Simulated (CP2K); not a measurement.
**MNDO run of SiH2O2F (SMILES [O][SiH](O)F)**

What is the vertical electron affinity of SiH2O2F at MNDO? 

The results are computed with CP2K 2026.2.

4 further runs of the same task are left out: 2 that didn't finish, 2 set aside as unsound or not needed.

## Step 1: The system as given

The species is SiH2O2F (6 atoms), meant as a doublet with charge 0. As SMILES, `[O][SiH](O)F`. Geometry: relaxed at GFN2-xTB. This is one conformer, not always the lowest.

Bond lengths: O1–Si2 1.537 Å, Si2–O3 1.614 Å, Si2–F4 1.596 Å, Si2–H5 1.515 Å, O3–H6 0.953 Å. Angles: O1–Si2–O3 125.9°, O1–Si2–F4 122.2°, O3–Si2–F4 101.7°, O1–Si2–H5 94.6°, O3–Si2–H5 107.4°, F4–Si2–H5 100.9°, Si2–O3–H6 121.5°.

## Step 2: Energy and gradient at MNDO

File qs.inp:

```
&GLOBAL
  PROJECT qs
  RUN_TYPE ENERGY_FORCE
  PRINT_LEVEL MEDIUM
&END GLOBAL
&FORCE_EVAL
  METHOD Quickstep
  &DFT
    MULTIPLICITY 2
    UKS T
    &QS
      METHOD MNDO
      EPS_DEFAULT 1.0E-10
      &SE
        &COULOMB
          CUTOFF [angstrom] 50
          RC_RANGE [angstrom] 0
        &END COULOMB
        &EXCHANGE
          CUTOFF [angstrom] 50
          RC_RANGE [angstrom] 0
        &END EXCHANGE
      &END SE
    &END QS
    ! isolated system
    &POISSON
      PERIODIC NONE
      POISSON_SOLVER ANALYTIC
    &END POISSON
    &SCF
      SCF_GUESS ATOMIC
      EPS_SCF 1.0E-06
      MAX_SCF 80
      &DIAGONALIZATION
        ALGORITHM STANDARD
      &END DIAGONALIZATION
      &MIXING
        METHOD DIRECT_P_MIXING
        ALPHA 0.4
      &END MIXING
    &END SCF
    ! extra output
    &PRINT
      &MOMENTS
        PERIODIC F
        REFERENCE COM
        MAX_MOMENT 1
      &END MOMENTS
      &MO ON
        ENERGIES T
        OCCUPATION_NUMBERS T
        NDIGITS 6
        &EACH
          QS_SCF 0
        &END EACH
        ADD_LAST NUMERIC
      &END MO
      &HIRSHFELD OFF
      &END HIRSHFELD
    &END PRINT
  &END DFT
  &SUBSYS
    ! box in angstrom
    &CELL
      ABC 10.1 10.6 11.2
      PERIODIC NONE
    &END CELL
    &COORD
      SCALED T
      O    0.39389208   0.37577406   0.49519732
      Si   0.47419703   0.49748915   0.51333036
      O    0.46214950   0.62422594   0.43417500
      F    0.50421980   0.55371085   0.64276964
      H    0.60610792   0.43693443   0.48381339
      H    0.42187327   0.62350802   0.35723036
    &END COORD
  &END SUBSYS
  ! extra output
  &PRINT
    &FORCES ON
    &END FORCES
  &END PRINT
&END FORCE_EVAL
```

Run with:

```sh
OMP_NUM_THREADS=1 cp2k.psmp -i qs.inp -o qs.out
```

Log:

```text
CP2K| version string:                                       CP2K version 2026.2
[...]
 GLOBAL| Method name                                                        CP2K
[...]
 GLOBAL| Run type                                                   ENERGY_FORCE
[...]
                             - Atoms:                                          6
[...]
                             - Spherical basis functions:                     18
[...]
 Number of electrons:                                                         13
[...]
     1 P_Mix/Diag. 0.40E+00    0.0     0.42064625       -41.0193380728 -4.10E+01
[...]
    38 DIIS/Diag.  0.25E-06    0.0     0.00000091       -45.6056323395  2.42E-12
  *** SCF run converged in    38 steps ***
  Core-core repulsion energy [eV]:                           1475.93957979211496
  Core Hamiltonian energy [eV]:                             -2103.59066139877768
  Two-electron integral energy [eV]:                        -1226.68257200749758
  Electronic energy [eV]:                                   -2716.93194740252648
  Total energy [eV]:                                        -1240.99236761041152
  Atomic reference energy [eV]:                              1234.27630746996670
  Heat of formation [kcal/mol]:                              -154.87603838143897
[...]
 SE_DIPOLE| Moment [Debye]          1.55463263       0.24039459       2.04749581
 SE_DIPOLE| Derivative [a.u.]       0.00000000       0.00000000       0.00000000
 ENERGY| Total FORCE_EVAL ( QS ) energy [hartree]            -45.605632339475108
 FORCES| Atomic forces [hartree/bohr]
 FORCES|   Atom     x               y               z               |f|
 FORCES|      1 -7.60030965E-02 -7.55102153E-02 -8.00748832E-03   1.07435484E-01
 FORCES|      2  1.45421529E-01  4.76378485E-02  2.40812994E-02   1.54908666E-01
 FORCES|      3 -3.40032595E-02  1.52854297E-02 -4.39881226E-02   5.76612603E-02
 FORCES|      4 -2.12000920E-02 -4.33537508E-03  7.29820289E-03   2.28364434E-02
 FORCES|      5 -2.44912944E-02  1.07823163E-02  9.73517601E-04   2.67774081E-02
 FORCES|      6  1.02762133E-02  6.13999579E-03  1.96425910E-02   2.30028583E-02
 FORCES| Sum     0.00000000E+00  5.82867088E-16 -7.21644966E-16
 FORCES| Total atomic force                                       9.27634356E-16
[...]
```

It took 0.32 s on 1 thread of Arm Neoverse V1, shared host.

## Step 3: The singlet anion at the same level

File qs.inp:

```
&GLOBAL
 PROJECT_NAME qs
 RUN_TYPE ENERGY_FORCE
 PRINT_LEVEL MEDIUM
&END GLOBAL
&FORCE_EVAL
 METHOD QUICKSTEP
 &DFT
  CHARGE -1
  # Quickstep
  &QS
   METHOD MNDO
   EPS_DEFAULT 1.0E-10
   &SE
    &COULOMB
     CUTOFF [angstrom] 50
     RC_RANGE [angstrom] 0
    &END COULOMB
    &EXCHANGE
     CUTOFF [angstrom] 50
     RC_RANGE [angstrom] 0
    &END EXCHANGE
   &END SE
  &END QS
  # isolated system
  &POISSON
   PERIODIC NONE
   POISSON_SOLVER ANALYTIC
  &END POISSON
  &SCF
   SCF_GUESS ATOMIC
   EPS_SCF 1.0E-06
   MAX_SCF 80
   ADDED_MOS 4
   &DIAGONALIZATION
    ALGORITHM STANDARD
   &END DIAGONALIZATION
   &MIXING
    METHOD DIRECT_P_MIXING
    ALPHA 0.4
   &END MIXING
  &END SCF
  # extra output
  &PRINT
   &MOMENTS
    PERIODIC F
    REFERENCE COM
    MAX_MOMENT 1
   &END MOMENTS
   &MO ON
    ENERGIES T
    OCCUPATION_NUMBERS T
    NDIGITS 6
    &EACH
     QS_SCF 0
    &END EACH
    ADD_LAST NUMERIC
   &END MO
   &HIRSHFELD OFF
   &END HIRSHFELD
  &END PRINT
 &END DFT
 &SUBSYS
  # box in angstrom
  &CELL
   ABC 10.1 10.6 11.2
   PERIODIC NONE
  &END CELL
  &COORD
   SCALED T
   O    0.39389208   0.37577406   0.49519732
   Si   0.47419703   0.49748915   0.51333036
   O    0.46214950   0.62422594   0.43417500
   F    0.50421980   0.55371085   0.64276964
   H    0.60610792   0.43693443   0.48381339
   H    0.42187327   0.62350802   0.35723036
  &END COORD
 &END SUBSYS
 # extra output
 &PRINT
  &FORCES ON
  &END FORCES
 &END PRINT
&END FORCE_EVAL
```

Run with:

```sh
OMP_NUM_THREADS=1 cp2k.psmp qs.inp > qs.out
```

Log:

```text
CP2K| version string:                                       CP2K version 2026.2
[...]
 GLOBAL| Method name                                                        CP2K
[...]
 GLOBAL| Run type                                                   ENERGY_FORCE
[...]
                             - Atoms:                                          6
[...]
                             - Spherical basis functions:                     18
[...]
 Number of electrons:                                                         26
[...]
     1 P_Mix/Diag. 0.40E+00    0.0     0.77153409       -41.4012465240 -4.14E+01
[...]
    17 DIIS/Diag.  0.35E-06    0.0     0.00000053       -45.6975783216 -1.59E-11
  *** SCF run converged in    17 steps ***
  Core-core repulsion energy [eV]:                           1475.93957979211496
  Core Hamiltonian energy [eV]:                             -2162.21874966330506
  Two-electron integral energy [eV]:                        -1114.43035030380315
  Electronic energy [eV]:                                   -2719.43392481520641
  Total energy [eV]:                                        -1243.49434502309168
  Atomic reference energy [eV]:                              1234.27630746996670
  Heat of formation [kcal/mol]:                              -212.57301275220354
[...]
 SE_DIPOLE| Moment [Debye]          0.49056950      -4.08578775       0.59498023
 SE_DIPOLE| Derivative [a.u.]       0.00000000       0.00000000       0.00000000
 ENERGY| Total FORCE_EVAL ( QS ) energy [hartree]            -45.697578321563689
 FORCES| Atomic forces [hartree/bohr]
 FORCES|   Atom     x               y               z               |f|
 FORCES|      1 -4.69395901E-02 -2.10184123E-03  3.17718436E-03   4.70939206E-02
 FORCES|      2  7.63237089E-02 -7.63697750E-02  2.54558948E-03   1.08000607E-01
 FORCES|      3 -2.79401616E-02  4.50078756E-02 -5.62736736E-02   7.72857544E-02
 FORCES|      4 -1.07402403E-02  9.66054485E-03  2.72790408E-02   3.08678628E-02
 FORCES|      5 -7.92832317E-04  2.36636943E-02  5.97642396E-04   2.36845137E-02
 FORCES|      6  1.00891154E-02  1.39501381E-04  2.26742166E-02   2.48179332E-02
 FORCES| Sum    -5.27355937E-16 -1.66533454E-16 -5.55111512E-16
 FORCES| Total atomic force                                       7.83572885E-16
[...]
```

Wall time 0.26 s (1 thread of Arm Neoverse V1, shared host).

## Step 4: Outcome

Level: MNDO.

| quantity | value |
| --- | --- |
| doublet SiH2O2F: total energy | -45.60563 Eh |
| doublet SiH2O2F: dipole moment | 2.58 D |
| doublet SiH2O2F: HOMO energy (highest over α and β) | -11.85 eV |
| doublet SiH2O2F: heat of formation at this unrelaxed shape | -154.9 kcal/mol |
| doublet SiH2O2F: largest force on an atom | 7.966 eV/Å |
| singlet anion: total energy | -45.69758 Eh |
| singlet anion: HOMO energy | -3.32 eV |
| singlet anion: LUMO energy | 8.42 eV |
| singlet anion: HOMO–LUMO gap | 11.74 eV |
| singlet anion: heat of formation at this unrelaxed shape | -212.6 kcal/mol |
| singlet anion: largest force on an atom | 5.554 eV/Å |
| vertical electron affinity (to the singlet anion) | 2.502 eV |

**Reading.** At fixed nuclei the extra electron is bound by 2.50 eV (58 kcal/mol). A minimal valence basis can't be trusted even for the sign of an electron affinity.
